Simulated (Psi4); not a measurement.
# SiH3Br (SMILES [SiH3]Br): HF/def2-TZVP (sweep point 5)

Aim: the vertical singlet–triplet gap of SiH3Br at HF/def2-TZVP (sweep point 5), from 2 runs. 

The calculation is run with Psi4 1.11.

4 further runs of the same task are left out: 4 set aside as unsound or not needed.

### 1 The molecule

SiH3Br: 5 atoms, total charge 0, spin state singlet. As SMILES, `[SiH3]Br`. The coordinates come from a PBE0-D4/def2-TZVP relaxation.

Bond lengths: Si1–Br2 2.219 Å, Si1–H3 1.481 Å, Si1–H4 1.481 Å, Si1–H5 1.481 Å. Angles: Br2–Si1–H3 108.4°, Br2–Si1–H4 108.4°, Br2–Si1–H5 108.4°, H3–Si1–H4 110.5°, H3–Si1–H5 110.5°, H4–Si1–H5 110.5°.

### 2 A single-point energy at HF/def2-TZVP (sweep point 5)

input.in reads:

```
memory 1600 MB

molecule m {
  Si    -0.27858343     0.10601364    -0.08167396
  Br     3.50170030    -1.33250258     1.02659372
  H     -2.01170795    -0.19874250     2.09353309
  H     -1.18211818    -1.38205120    -2.27196103
  H     -0.02930965     2.80730154    -0.76649181
  units bohr
  symmetry c1
}

set puream true
set scf_type pk
set d_convergence 1e-06
set e_convergence 1e-06

E, wfn = energy('hf/def2-TZVP', return_wfn=True)
print_variables()
```

Started as:

```bash
$ psi4 input.in input.out -n 1
```

input.out:

```text
[...]
  Running in c1 symmetry.
[...]
  Nuclear repulsion =  150.830234156894988
[...]
  Multiplicity = 1
[...]
  Nalpha       = 26
  Nbeta        = 26
[...]
    Number of basis functions: 103
[...]
   @RHF iter   1: -2862.92329995960199   -1.85598e+00   1.17236e-02 ADIIS/DIIS
[...]
   @RHF iter   7: -2863.14887160559465   -1.32965e-07   8.71838e-07 DIIS
[...]
    Orbital Energies [Eh]
    ---------------------
    Doubly Occupied:
       1A   -490.015206     2A    -68.820476     3A    -65.158255
       4A    -58.513036     5A    -58.512295     6A    -58.512295
       7A     -9.831989     8A     -7.442504     9A     -7.438361
      10A     -7.438361    11A     -6.167269    12A     -4.274081
      13A     -4.273035    14A     -4.273035    15A     -3.184276
      16A     -3.182128    17A     -3.182128    18A     -3.177104
      19A     -3.177104    20A     -1.016730    21A     -0.726574
      22A     -0.519957    23A     -0.519955    24A     -0.492684
      25A     -0.419647    26A     -0.419647
[...]
  @RHF Final Energy: -2863.14887160559465
   => Energetics <=
    Nuclear Repulsion Energy =            150.8302341568949885
    One-Electron Energy =               -4286.5822642861312488
    Two-Electron Energy =                1272.6031585236412411
    Total Energy =                      -2863.1488716055946497
[...]
 Multipole Moments:
 ------------------------------------------------------------------------------------
     Multipole            Electronic (a.u.)      Nuclear  (a.u.)        Total (a.u.)
 ------------------------------------------------------------------------------------
 L = 1.  Multiply by 2.5417464519 to convert [e a0] to [Debye]
 Dipole X            :          9.5363601          -10.0739417           -0.5375816
 Dipole Y            :         -3.6288771            3.8334458            0.2045687
 Dipole Z            :          2.7957682           -2.9533757           -0.1576075
 Magnitude           :                                                    0.5963912
[...]
```

It took 5.7 s on 1 thread of Intel Xeon at 2.70GHz, shared host; peak memory 0.45 GiB.

### 3 The triplet, same level

input.dat reads:

```
memory 1600 mb

molecule geom {
  0 3
  Si    -0.27858343     0.10601364    -0.08167396
  Br     3.50170030    -1.33250258     1.02659372
  H     -2.01170795    -0.19874250     2.09353309
  H     -1.18211818    -1.38205120    -2.27196103
  H     -0.02930965     2.80730154    -0.76649181
  units bohr
  symmetry c1
}

set globals {
  reference     uhf
  puream        true
  scf_type      pk
  d_convergence 1e-06
  e_convergence 1e-06
  maxiter       100
}

e, wfn = energy('scf/def2-TZVP', return_wfn=True)
```

Started as:

```bash
$ psi4 -i input.dat -o output.dat -n 1
```

output.dat:

```text
[...]
  Running in c1 symmetry.
[...]
  Nuclear repulsion =  150.830234156894988
[...]
  Multiplicity = 3
[...]
  Nalpha       = 27
  Nbeta        = 25
[...]
    Number of basis functions: 103
[...]
   @UHF iter   1: -2862.64353325750244   -1.57621e+00   1.15770e-02 ADIIS/DIIS
[...]
   @UHF iter  16: -2862.90061724244242   -2.20947e-07   7.01616e-07 DIIS
[...]
   @S^2 Observed:                2.016729437E+00
[...]
    Orbital Energies [Eh]
    ---------------------
    Alpha Occupied:
       1A   -490.118056     2A    -68.750926     3A    -65.260066
       4A    -58.619180     5A    -58.613415     6A    -58.611803
       7A     -9.938766     8A     -7.560005     9A     -7.540759
      10A     -7.536885    11A     -6.108504    12A     -4.220410
      13A     -4.210406    14A     -4.210230    15A     -3.294134
      16A     -3.289891    17A     -3.286788    18A     -3.274750
      19A     -3.273945    20A     -1.145409    21A     -0.738370
      22A     -0.598146    23A     -0.562034    24A     -0.538478
      25A     -0.473689    26A     -0.457517    27A     -0.146051
    Alpha Virtual:
[...]
  @UHF Final Energy: -2862.90061724244242
   => Energetics <=
    Nuclear Repulsion Energy =            150.8302341568949885
    One-Electron Energy =               -4283.8608251009118248
    Two-Electron Energy =                1270.1299737015742721
    Total Energy =                      -2862.9006172424424221
  UHF NO Occupations:
  HONO-2 :   25  A 1.9958168
  HONO-1 :   26  A 1.0000000
[...]
 Multipole Moments:
 ------------------------------------------------------------------------------------
     Multipole            Electronic (a.u.)      Nuclear  (a.u.)        Total (a.u.)
 ------------------------------------------------------------------------------------
 L = 1.  Multiply by 2.5417464519 to convert [e a0] to [Debye]
 Dipole X            :         11.1348125          -10.0739417            1.0608709
 Dipole Y            :         -4.2491315            3.8334458           -0.4156857
 Dipole Z            :          3.2831626           -2.9533757            0.3297869
 Magnitude           :                                                    1.1861707
[...]
```

Wall time 8.1 s (1 thread of Intel Xeon at 2.70GHz, shared host); peak memory 0.45 GiB.

### 4 What came out

Level: HF/def2-TZVP (sweep point 5).

| quantity | value |
| --- | --- |
| singlet: total energy | -2863.14887 Eh |
| singlet: dipole moment | 1.52 D |
| singlet: HOMO energy | -11.42 eV |
| singlet: LUMO energy | 2.84 eV |
| singlet: HOMO–LUMO gap | 14.26 eV |
| triplet: total energy | -2862.90062 Eh |
| triplet: dipole moment | 3.01 D |
| triplet: HOMO energy (highest over α and β) | -3.97 eV |
| triplet: LUMO energy (lowest over α and β) | -2.77 eV |
| triplet: ⟨S²⟩ | 2.017 |
| vertical energy of the triplet above the singlet | 6.755 eV |

What this shows: At this shape the triplet lies 6.76 eV (652 kJ/mol) above the singlet.
